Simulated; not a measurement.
# TiSeS: a trial structure relaxed

Where does this trial cell of TiSeS go when cell and atoms are let free?

Computed with an electronic-structure code (DFT PBE, scalar-relativistic, plane waves, PAW, unless a step's input says otherwise).

**1. Starting point**

Symmetry: Cmmm, No. 65, orthorhombic system. The conventional cell has a = 4.897 Å, b = 5.393 Å, c = 5.019 Å, α = 90.00°, β = 90.00°, γ = 90.00°. Ti (site symmetry mmm) is surrounded by 2 Se at 2.51 Å. Se (site symmetry mmm) is surrounded by 4 S at 2.45 to 2.70 Å and 2 Ti at 2.51 Å. S (site symmetry mmm) has 4 Se at 2.45 to 2.70 Å as nearest neighbours.

Structure file:

```
Ti Se S
1.0
     2.44835   -2.69641    0.00000
     2.44835    2.69641    0.00000
     0.00000    0.00000    5.01927
Ti Se S
1 1 1
Cartesian
  0.0000 0.0000 0.0000
  0.0000 0.0000 2.5096
  2.4483 0.0000 2.5096
```

A structure generator made this guess: random cell by space group and Wyckoff sites (Cmmm, No. 65). Its size is a rough estimate.

**2. A first look at the guess**

The input, input.yaml:

```yaml
crystal:
  lattice:
    - [2.44834631, -2.69641352, 0.0]
    - [2.44834631, 2.69641352, 0.0]
    - [0.0, 0.0, 5.01926851]
  atoms:
    - { symbol: Ti, position: [0.0, 0.0, 0.0], spin: 1.0 }
    - { symbol: Se, position: [0.0, 0.0, 0.5] }
    - { symbol: S, position: [0.5, 0.5, 0.5] }
basis:
  ecutwfc: 420
kpoints:
  mp_grid: { grid: [6, 6, 4] }
hamiltonian:
  xc: pbe
scf:
  occupations: { method: gaussian, width: 0.1 }
  lower_state_search: "off"
output:
  forces: true
  stress: true
  eigenvalues: true
  populations: true
magnetization:
  spin_polarized: true
```

Launch:

```
> dft run input.yaml --threads 1 --pin off --max-ram 2560MiB --backend cpu --events-out ev --progress --plain --runs-dir out
```

Output, cut to the lines that bear on the results:

```text
[...]
SCF converged after 16 iterations
Magnetization: 2.2114 μB (18.1057 up, 15.8943 down)
Absolute magnetization: 2.3849 μB (∫|ρ↑−ρ↓|, with the PAW one-centre terms)
Spin contamination: 0.0677 ħ² per cell (⟨S²⟩ above its minimum at these occupations)
Per-site moments (μB) at R_I (Å): [(1.4488101402476943, 1.0352241301875), (-0.05539338685986926, 1.0099428528749999), (0.028682621670063652, 1.0099428528749999)]
Free energy (F): -8868.991873 eV
[...]
E sigma→0 (E₀):  -8868.984009 eV
Entropy (-TS):   -0.015728 eV (-5.243 meV/atom)
Fermi energy:    9.254822 eV
[...]
--- Forces (eV/Å), atoms counted from 1 ---
  atom   1  Ti     0.00000000     0.00000000     0.00000000
  atom   2  Se    -0.00000000     0.00000000     0.00000000
  atom   3  S      0.00000000     0.00000000     0.00000000
[...]
--- Stress (GPa, compression-positive) ---
       11.525111       0.000000      -0.000000
        0.000000       4.593246       0.000000
       -0.000000       0.000000      -2.312232
  P = ⅓ Tr σ = 4.6020 GPa (46.020 kbar)
--- Band table (eV; the first three rows and the last of 78) ---
  k-point 0 ↑: bands = ["-48.7516", "-39.7556", "-39.7536", "-39.6308", "-39.5886", "-39.5693", "-25.1081", "-25.0588", "-24.9828", "-7.4595", "-0.9142", "2.9816", "3.3933", "4.8491", "6.5549", "7.9446", "8.8268", "9.0493", "9.1531", "9.9683", "10.1822", "10.4821"]
[...]
--- Löwdin populations: 3 sites ---
  site symbol       q [e]    m [muB]
     0     Ti     11.4741     2.2006
     1     Se     15.9841    -0.1010
     2      S      6.3048     0.0237
  spilling = 0.006970 (of n_electrons = 34.000000)
```

It took 9.6 s on 1 thread of Intel Xeon at 2.70GHz, shared host; peak memory 0.43 GiB.

Per atom:

```csv
atom,moment in the atom's sphere (μB),Löwdin electrons
Ti1,1.45,11.47
Se2,-0.06,15.98
S3,0.03,6.30
```

The Löwdin counts miss 0.24 of the 34 electrons, which the atomic orbitals do not span, so they are no charges.

Read-out: pressure 4.6 GPa, largest force 0.00 eV/Å, gap on this mesh none (metal). A cheap, loose relaxation comes first.

**3. A loose first relaxation**

Changes to input.yaml since step 2:

```diff
@@ -25 +25,6 @@
   spin_polarized: true
+relax:
+  adjacent_minimum: "off"
+  f_tol: 0.04
+  max_steps: 70
+  cell: { stress_tol: 0.4 }
```

Launch:

```
> dft run input.yaml --threads 1 --pin off --max-ram 2560MiB --backend cpu --events-out ev --progress --plain --runs-dir out
```

Output:

```text
Warning: RAYON_NUM_THREADS=1 ignored (pool sized by the plan → 1); use --threads N
Engine: dft, x86_64-unknown-linux-gnu
Pseudopotentials: kind: paw
Pseudopotential: Ti, paw, valence charge 12, recommended cutoff 420 eV (normal), Ti.paw
Pseudopotential: Se, paw, valence charge 16, recommended cutoff 420 eV (normal), Se.paw
Pseudopotential: S, paw, valence charge 6, recommended cutoff 420 eV (normal), S.paw
Functional definition: PBE
  parameter kappa = 0.804
  parameter beta = 0.06672455060314922
  exchange = pbe_x(kappa = kappa, mu = beta*pi^2/3)
  correlation = pbe_c(beta = beta)
Crystal: 3 atoms, lattice volume = 66.272 Å³
Basis set: ecut = 420 eV, 1293 PW (Γ), exchange–correlation on 50×50×72 points (8 copies of the dense FFT grid, shifted against one another)
Bands: 22, of which v1, the nominal top of the filled ones, is band 17 counted from 1 (16 counted from 0)
Symmetry: 8 space group operations
Space group: Cmmm (ITA 65), of the structure as read, at distance tolerance 4.0e-5 Å
Magnetic group: BNS 65.481 (UNI 579), of the structure as read, at distance tolerance 4.0e-5 Å
k-points: 39 of 144
Non-local potential: Ti, projectors of the file, l = 0: 3, l = 1: 2, l = 2: 3, l = 3: 1
Non-local potential: Se, projectors of the file, l = 0: 2, l = 1: 2, l = 2: 3, l = 3: 1
Non-local potential: S, projectors of the file, l = 0: 2, l = 1: 2, l = 2: 2
PAW form: soft (Blöchl's): semilocal exchange-correlation on the pseudo side does not see the compensation charge
PAW one-centre angular grid: Ti, 590 points (default); XC on 64 Gauss nodes
PAW one-centre angular grid: Se, 590 points (default); XC on 64 Gauss nodes
PAW one-centre angular grid: S, 110 points (default); XC on 64 Gauss nodes
Initial density: superposition of atomic densities (chi_scale 0.1, normalization cell, long waves kept (reshape's long-wave potential 0.01 eV rms))
Starting moments: Σ|m| = 1 μB on 1 of 3 sites
Initial wavefunctions: pseudopotential atomic-orbital guess
Functional: x = pbe(κ = 0.804, μ = 0.2195149727645171), c = pbe(β = 0.06672455060314922)
SCF iter   1: F=—  HF=-8871.193181 eV  |F-HF|=—  |Δ(HF+E_count)|=         —  Δρ=8.63e-2 (↑8.63e-2 ↓4.95e-2)  dr2=2.78e1  dr2_m=3.11e-1  M=1.837 μB ∫|m|=1.923 μB  β_m=1.00  ethr=3.10e-3  ⟨swp⟩=5.1  Hψ=6640  notcnv=0
preconditioner: auto → Kerker (q_TF=auto, 2.441 Å⁻¹)  [metal: Δε(μ)=0.005 eV  Ē_g=6.118 eV  σ=0.100 eV  W_gap=0.03  n_scr=16 (ndim 8)  ℏωp=18.2 eV  f_vac=0.000  D(μ)=7.25/eV (n_scr^D=102)]
spin=Collinear: Kerker preconditioning applied to the charge; magnetization (m = ρ↑ − ρ↓) channel mixes plain (no charge-response kernel on spin).
SCF iter   2: F=—  HF=-8869.216541 eV  |F-HF|=—  |Δ(HF+E_count)|=    1.98e0  Δρ=3.51e-2 (↑3.51e-2 ↓1.49e-2)  dr2=1.07e0  dr2_m=1.51e-1  M=1.501 μB ∫|m|=1.582 μB  β_m=0.30  ethr=3.10e-3  ⟨swp⟩=3.0  Hψ=4294  notcnv=0  defer=27
SCF iter   3: F=—  HF=-8869.063997 eV  |F-HF|=—  |Δ(HF+E_count)|=   1.53e-1  Δρ=1.68e-2 (↑1.68e-2 ↓1.12e-2)  dr2=5.23e-1  dr2_m=2.52e-2  M=1.675 μB ∫|m|=1.776 μB  β_m=1.00  ethr=3.10e-3  ⟨swp⟩=2.1  Hψ=2553  notcnv=0  defer=25
SCF iter   4: F=—  HF=-8868.956650 eV  |F-HF|=—  |Δ(HF+E_count)|=   1.07e-1  Δρ=1.14e-2 (↑1.14e-2 ↓4.48e-3)  dr2=9.48e-2  dr2_m=2.68e-2  M=1.921 μB ∫|m|=2.042 μB  β_m=1.00  ethr=1.54e-3  ⟨swp⟩=2.4  Hψ=3278  notcnv=0  defer=25
SCF iter   5: F=—  HF=-8868.960786 eV  |F-HF|=—  |Δ(HF+E_count)|=   4.14e-3  Δρ=3.30e-3 (↑3.12e-3 ↓3.30e-3)  dr2=2.35e-2  dr2_m=1.46e-3  M=1.987 μB ∫|m|=2.122 μB  β_m=1.00  ethr=2.79e-4  ⟨swp⟩=2.1  Hψ=3521  notcnv=0  defer=29
SCF iter   6: F=—  HF=-8868.977288 eV  |F-HF|=—  |Δ(HF+E_count)|=   1.65e-2  Δρ=3.11e-3 (↑2.29e-3 ↓3.11e-3)  dr2=2.54e-2  dr2_m=7.20e-4  M=2.046 μB ∫|m|=2.190 μB  β_m=1.00  ethr=6.90e-5  ⟨swp⟩=2.2  Hψ=2971  notcnv=0  defer=29
SCF iter   7: F=—  HF=-8868.981555 eV  |F-HF|=—  |Δ(HF+E_count)|=   4.27e-3  Δρ=3.73e-3 (↑3.73e-3 ↓1.92e-3)  dr2=4.61e-3  dr2_m=4.39e-3  M=2.134 μB ∫|m|=2.291 μB  β_m=1.00  ethr=6.90e-5  ⟨swp⟩=2.2  Hψ=2432  notcnv=0  defer=29
SCF iter   8: F=—  HF=-8868.984736 eV  |F-HF|=—  |Δ(HF+E_count)|=   3.18e-3  Δρ=2.12e-3 (↑2.12e-3 ↓6.13e-4)  dr2=5.23e-3  dr2_m=6.92e-4  M=2.173 μB ∫|m|=2.340 μB  β_m=1.00  ethr=1.36e-5  ⟨swp⟩=2.7  Hψ=2807  notcnv=0  defer=29
SCF iter   9: F=—  HF=-8868.987445 eV  |F-HF|=—  |Δ(HF+E_count)|=   2.71e-3  Δρ=1.09e-3 (↑1.09e-3 ↓6.66e-4)  dr2=2.31e-3  dr2_m=8.96e-5  M=2.186 μB ∫|m|=2.359 μB  β_m=0.30  ethr=1.36e-5  ⟨swp⟩=1.5  Hψ=1759  notcnv=0  defer=29
Mixer restart at iter 9: flushing history
spin-set hold released at iteration 9 (site moments contracting): the magnetisation degrees of freedom join the quasi-Newton model from the next iteration; the mixer history was flushed
SCF iter  10: F=—  HF=-8868.989355 eV  |F-HF|=—  |Δ(HF+E_count)|=   1.91e-3  Δρ=5.44e-4 (↑5.44e-4 ↓5.32e-4)  dr2=8.04e-4  dr2_m=3.82e-5  M=2.184 μB ∫|m|=2.357 μB  β_m=0.53  ethr=6.80e-6  ⟨swp⟩=1.5  Hψ=1749  notcnv=0  defer=29
SCF iter  11: F=—  HF=-8868.991507 eV  |F-HF|=—  |Δ(HF+E_count)|=   2.15e-3  Δρ=1.07e-3 (↑1.07e-3 ↓3.09e-4)  dr2=1.24e-3  dr2_m=1.75e-4  M=2.200 μB ∫|m|=2.376 μB  β_m=0.53  ethr=2.37e-6  ⟨swp⟩=1.9  Hψ=2010  notcnv=0  defer=29
SCF iter  12: F=—  HF=-8868.991721 eV  |F-HF|=—  |Δ(HF+E_count)|=   2.13e-4  Δρ=2.40e-4 (↑2.40e-4 ↓2.37e-4)  dr2=1.49e-4  dr2_m=1.87e-5  M=2.200 μB ∫|m|=2.378 μB  β_m=0.77  ethr=2.37e-6  ⟨swp⟩=2.0  Hψ=2257  notcnv=0  defer=29
SCF iter  13: F=—  HF=-8868.991837 eV  |F-HF|=—  |Δ(HF+E_count)|=   1.16e-4  Δρ=9.60e-5 (↑9.60e-5 ↓6.18e-5)  dr2=2.46e-5  dr2_m=1.51e-6  M=2.207 μB ∫|m|=2.386 μB  β_m=0.78  ethr=4.38e-7  ⟨swp⟩=2.0  Hψ=2448  notcnv=0  defer=29
SCF iter  14: F=—  HF=-8868.991871 eV  |F-HF|=—  |Δ(HF+E_count)|=   3.39e-5  Δρ=4.24e-5 (↑4.24e-5 ↓2.66e-5)  dr2=3.68e-6  dr2_m=2.94e-7  M=2.210 μB ∫|m|=2.389 μB  β_m=0.82  ethr=7.23e-8  ⟨swp⟩=2.0  Hψ=2968  notcnv=0  defer=29
SCF iter  15: F=—  HF=-8868.991873 eV  |F-HF|=—  |Δ(HF+E_count)|=   1.98e-6  Δρ=2.07e-5 (↑2.07e-5 ↓1.13e-5)  dr2=4.64e-7  dr2_m=5.17e-8  M=2.211 μB ∫|m|=2.391 μB  β_m=0.91  ethr=1.08e-8  ⟨swp⟩=2.0  Hψ=2918  notcnv=0  defer=29
SCF iter  16: F=-8868.991873 eV  HF=-8868.991873 eV  |F-HF|=3.06e-8  |Δ(HF+E_count)|=   5.35e-7  Δρ=4.69e-6 (↑4.69e-6 ↓3.30e-6)  dr2=2.86e-8  dr2_m=3.52e-9  M=2.211 μB ∫|m|=2.391 μB  ethr=2.94e-10  ⟨swp⟩=4.4  Hψ=7255  notcnv=0
SCF 1 converged in 16 iterations: F = -8868.991873 eV  dr2 = 2.86e-8
relax step   1: F+E_penalty+E_count = -8868.99187316 eV  Δ(F+E_penalty+E_count) = +0.000e0 eV  max|allowed force component| = 1.512e-30 eV/Å  Δτ_max = 0.0000 Å  P = +4.602 GPa  Ω = 66.272 Å³  (16 SCF iters, dr2 threshold 1.00e-7 eV, accepted)
[... from here on, the SCF cycles and remarks between the steps are left out ...]
relax step   2: F+E_penalty+E_count = -8869.19667367 eV  Δ(F+E_penalty+E_count) = -2.048e-1 eV  max|allowed force component| = 5.588e-31 eV/Å  Δτ_max = 0.0000 Å  P = +0.657 GPa  Ω = 71.178 Å³  energy of the carried Pulay correction = -3.782e-4 eV  (11 SCF iters, dr2 threshold 3.00e-7 eV, accepted)
relax step   3: F+E_penalty+E_count = -8869.20326053 eV  Δ(F+E_penalty+E_count) = -6.587e-3 eV  max|allowed force component| = 4.602e-31 eV/Å  Δτ_max = 0.0000 Å  P = +3.235 GPa  Ω = 71.015 Å³  energy of the carried Pulay correction = -3.850e-4 eV  (11 SCF iters, dr2 threshold 3.00e-7 eV, accepted)
relax step   4: F+E_penalty+E_count = -8869.24714301 eV  Δ(F+E_penalty+E_count) = -4.388e-2 eV  max|allowed force component| = 2.235e-30 eV/Å  Δτ_max = 0.0000 Å  P = +0.252 GPa  Ω = 73.161 Å³  energy of the carried Pulay correction = -5.306e-4 eV  (8 SCF iters, dr2 threshold 3.00e-7 eV, accepted)
relax step   5: F+E_penalty+E_count = -8869.24811507 eV  Δ(F+E_penalty+E_count) = -9.721e-4 eV  max|allowed force component| = 5.752e-31 eV/Å  Δτ_max = 0.0000 Å  P = +0.083 GPa  Ω = 73.404 Å³  energy of the carried Pulay correction = -5.479e-4 eV  (7 SCF iters, dr2 threshold 3.00e-7 eV, accepted)
relax step   6: F+E_penalty+E_count = -8869.25077765 eV  Δ(F+E_penalty+E_count) = -2.663e-3 eV  max|allowed force component| = 2.630e-31 eV/Å  Δτ_max = 0.0000 Å  P = -0.125 GPa  Ω = 73.709 Å³  energy of the carried Pulay correction = -5.699e-4 eV  (7 SCF iters, dr2 threshold 3.00e-7 eV, accepted)
relax step   7: F+E_penalty+E_count = -8869.25839714 eV  Δ(F+E_penalty+E_count) = -7.619e-3 eV  max|allowed force component| = 1.315e-31 eV/Å  Δτ_max = 0.0000 Å  P = -0.215 GPa  Ω = 73.710 Å³  energy of the carried Pulay correction = -5.698e-4 eV  (7 SCF iters, dr2 threshold 3.00e-7 eV, accepted)
relax step   8: F+E_penalty+E_count = -8869.24277356 eV  Δ(F+E_penalty+E_count) = +1.562e-2 eV  max|allowed force component| = 3.944e-30 eV/Å  Δτ_max = 0.0000 Å  P = -0.180 GPa  Ω = 73.493 Å³  energy of the carried Pulay correction = -5.546e-4 eV  (10 SCF iters, dr2 threshold 3.00e-7 eV, rejected (line search))
relax step   9: F+E_penalty+E_count = -8869.26172320 eV  Δ(F+E_penalty+E_count) = -3.326e-3 eV  max|allowed force component| = 2.630e-31 eV/Å  Δτ_max = 0.0000 Å  P = -0.047 GPa  Ω = 73.087 Å³  energy of the carried Pulay correction = -5.247e-4 eV  (10 SCF iters, accepted)
relax step  10: F+E_penalty+E_count = -8869.26323617 eV  Δ(F+E_penalty+E_count) = -1.513e-3 eV  max|allowed force component| = 8.546e-31 eV/Å  Δτ_max = 0.0000 Å  P = -0.053 GPa  Ω = 73.098 Å³  energy of the carried Pulay correction = -5.254e-4 eV  (7 SCF iters, dr2 threshold 3.00e-7 eV, accepted)
relax step  11: F+E_penalty+E_count = -8869.26563993 eV  Δ(F+E_penalty+E_count) = -2.404e-3 eV  max|allowed force component| = 7.889e-31 eV/Å  Δτ_max = 0.0000 Å  P = +0.018 GPa  Ω = 73.098 Å³  stress off target by 8.46e-2 GPa  SCF on the basis re-selected at this cell (its energy is not comparable with the rows above)  (8 SCF iters)
basis re-selected at this cell: Δ(F+E_penalty+E_count) = -2.404e-3 eV, ΔP = +0.071 GPa vs the last step (what re-selecting the basis moved, of the pressure what is left beyond the Pulay correction that the steps carried, after the strain that the cell walked since its last selection, with what the two solves' SCF thresholds leave and, on support functions, any second-order correction that the steps lacked; it is no measure of the basis error at this ecutwfc). The dense FFT grid was sized anew with the basis: this SCF ran on 27×27×36 points, the steps before it on 25×25×36, so part of this shift can come from that change (see relax.cell in the input reference). This SCF's stress stands 8.46e-2 GPa from its target on what of the cell is left free (relax.cell.stress_tol is 4.00e-1 GPa) and its largest allowed force component is 7.89e-31 eV/Å (relax.f_tol is 4.00e-2 eV/Å): within both
SCF converged after 8 iterations
Magnetization: 2.1383 μB (18.0692 up, 15.9308 down)
Absolute magnetization: 2.3545 μB (∫|ρ↑−ρ↓|, with the PAW one-centre terms)
Spin contamination: 0.0683 ħ² per cell (⟨S²⟩ above its minimum at these occupations)
Per-site moments (μB) at R_I (Å): [(1.3950412974970745, 1.003069296096639), (-0.06506305303026495, 1.003069296096639), (0.04983405519211092, 1.1302324715850858)]
Free energy (F): -8869.265640 eV
Harris-Foulkes:  -8869.265640 eV  (|F-HF|=9.09e-12)
Internal energy: -8869.252023 eV  (E = F + TS)
E sigma→0 (E₀):  -8869.258831 eV
Entropy (-TS):   -0.013617 eV (-4.539 meV/atom)
Fermi energy:    7.847386 eV
--- Per-component energies (eV) ---
  E_band       = -624.189623
  E_kinetic    = 493.384980
  E_local      = -4099.879580  (includes V_loc(G=0)·N_el)
  E_nonlocal   = -552.799321
  E_hartree    = 1899.627502
  E_xc         = -295.827207
  E_vxc        = -303.602437  (∫ρ·V_xc dr)
  E_paw        = -3561.545794  (= ΣΔE_a)
  E_vpaw       = 39.451241  (= ΣTr[D̂ρ^β])
  E_aug_tail   = -0.000459  (compensation charges beyond the density's cutoff)
  E_ewald      = -2752.212143
  E_smearing   = -0.013617  (= −TS)
  E_closure    = -0.000000  (closes the sum)
  Σ components = -8869.265640   (vs F -8869.265640, Δ=0.00e0)
--- Forces (eV/Å), atoms counted from 1 ---
  atom   1  Ti     0.00000000    -0.00000000     0.00000000
  atom   2  Se    -0.00000000     0.00000000     0.00000000
  atom   3  S      0.00000000     0.00000000     0.00000000
  max |Σ_I F_I| component: 1.18e-30 eV/Å
--- Stress (GPa, compression-positive) ---
        0.084635       0.000000       0.000000
        0.000000       0.021186       0.000000
        0.000000       0.000000      -0.051915
  P = ⅓ Tr σ = 0.0180 GPa (0.180 kbar)
--- Band table (eV; the first three rows and the last of 78) ---
  k-point 0 ↑: bands = ["-50.1218", "-40.8359", "-40.8327", "-40.7070", "-40.7068", "-40.6758", "-26.4759", "-26.4758", "-26.3575", "-7.5773", "-2.9335", "3.0165", "3.2623", "3.2787", "5.8538", "6.7035", "7.1286", "7.6104", "7.6106", "8.4995", "9.2028", "9.6298"]
  k-point 1 ↑: bands = ["-50.1215", "-40.8359", "-40.8327", "-40.7070", "-40.7068", "-40.6771", "-26.4757", "-26.4756", "-26.3577", "-7.4716", "-2.8423", "2.0588", "3.1674", "3.1834", "5.5292", "6.7635", "7.5641", "7.7778", "7.7811", "8.5117", "9.9344", "9.9574"]
  k-point 2 ↑: bands = ["-50.1212", "-40.8359", "-40.8327", "-40.7070", "-40.7068", "-40.6783", "-26.4755", "-26.4754", "-26.3579", "-7.3609", "-2.7356", "1.3421", "3.0788", "3.0945", "4.9890", "6.8268", "7.9291", "7.9363", "8.3812", "8.5241", "10.3796", "10.3988"]
  k-point 38 ↓: bands = ["-48.6310", "-40.8530", "-40.8508", "-40.7189", "-40.7186", "-40.6919", "-24.9787", "-24.9380", "-24.9363", "-5.5351", "-4.5707", "1.2485", "1.2541", "3.0559", "4.9226", "9.2726", "9.3078", "9.3102", "9.7960", "9.8019", "10.2894", "10.8304"]
--- Relaxed structure (10 steps of the walk, 9 accepted, 1 SCFs on fresh bases) ---
  F+E_penalty+E_count = -8869.26563993 eV   max|allowed force component| = 7.889e-31 eV/Å   (the final SCF, on the basis selected at the relaxed cell)
  cell:  # Å, volume = 73.0981 Å³
    - [2.739957506872935, -2.742808099186166, -1.1966190995718034e-17]
    - [2.739957506872935, 2.742808099186166, -1.196619099571808e-17]
    - [-2.4531466567510705e-17, -4.2042028275246366e-32, 4.863366284104917]
  atoms:
    - { symbol: Ti, position: [-6.428117646572474e-35, -6.446718067191594e-35, 0.0] }
    - { symbol: Se, position: [-3.851859888774472e-34, -3.851859888774472e-34, 0.5000000000000001] }
    - { symbol: S, position: [0.5, 0.5, 0.5000000000000001] }
--- Löwdin populations: 3 sites ---
  site symbol       q [e]    m [muB]
     0     Ti     11.3714     2.1435
     1     Se     16.0519    -0.1251
     2      S      6.3928     0.0526
  spilling = 0.005408 (of n_electrons = 34.000000)
```

Run time: 1.7 min. Hardware: 1 thread of Intel Xeon at 2.70GHz, shared host; peak memory 0.46 GiB.

Relaxation path:

| step | E - E(step 1) (eV/cell) | largest force component (eV/Å) | pressure (GPa) | volume (Å³) |
| --- | --- | --- | --- | --- |
| 1 | 0.0000 | 0.0000 | 4.60 | 66.27 |
| 2 | -0.2048 | 0.0000 | 0.66 | 71.18 |
| 3 | -0.2114 | 0.0000 | 3.24 | 71.01 |
| 4 | -0.2553 | 0.0000 | 0.25 | 73.16 |
| 5 | -0.2562 | 0.0000 | 0.08 | 73.40 |
| 6 | -0.2589 | 0.0000 | -0.12 | 73.71 |
| 7 | -0.2665 | 0.0000 | -0.22 | 73.71 |
| 8 | -0.2509 | 0.0000 | -0.18 | 73.49 |
| 9 | -0.2698 | 0.0000 | -0.05 | 73.09 |
| 10 | -0.2714 | 0.0000 | -0.05 | 73.10 |
| 11 | -0.2738 | 0.0000 | 0.02 | 73.10 |

Step 1 is the start. Step 11 repeats the geometry before it on a plane-wave basis chosen anew for that cell, so its energy need not be comparable with the rows above. Step 8 was tried and not accepted.

Lengths and angles in the start's conventional setting:

|  | before | after | change |
| --- | --- | --- | --- |
| a (Å) | 4.897 | 5.480 | +11.9 % |
| b (Å) | 5.393 | 5.486 | +1.7 % |
| c (Å) | 5.019 | 4.863 | -3.1 % |
| volume (Å³/atom) | 22.09 | 24.37 | +10.3 % |
| shortest distance (Å) | 2.448 | 2.432 | -0.7 % |
| space group (0.01 Å) | Cmmm | P4/mmm | changed |

Forces and stress were held to the start's 8 operations: a distortion of lower symmetry was not tested.

Site by site:

```csv
atom,moment in the atom's sphere (μB),Löwdin electrons
Ti1,1.40,11.37
Se2,-0.07,16.05
S3,0.05,6.39
```

The Löwdin counts miss 0.18 of the 34 electrons, which the atomic orbitals do not span, so they are no charges.

(Continued in part 2 of 2.)
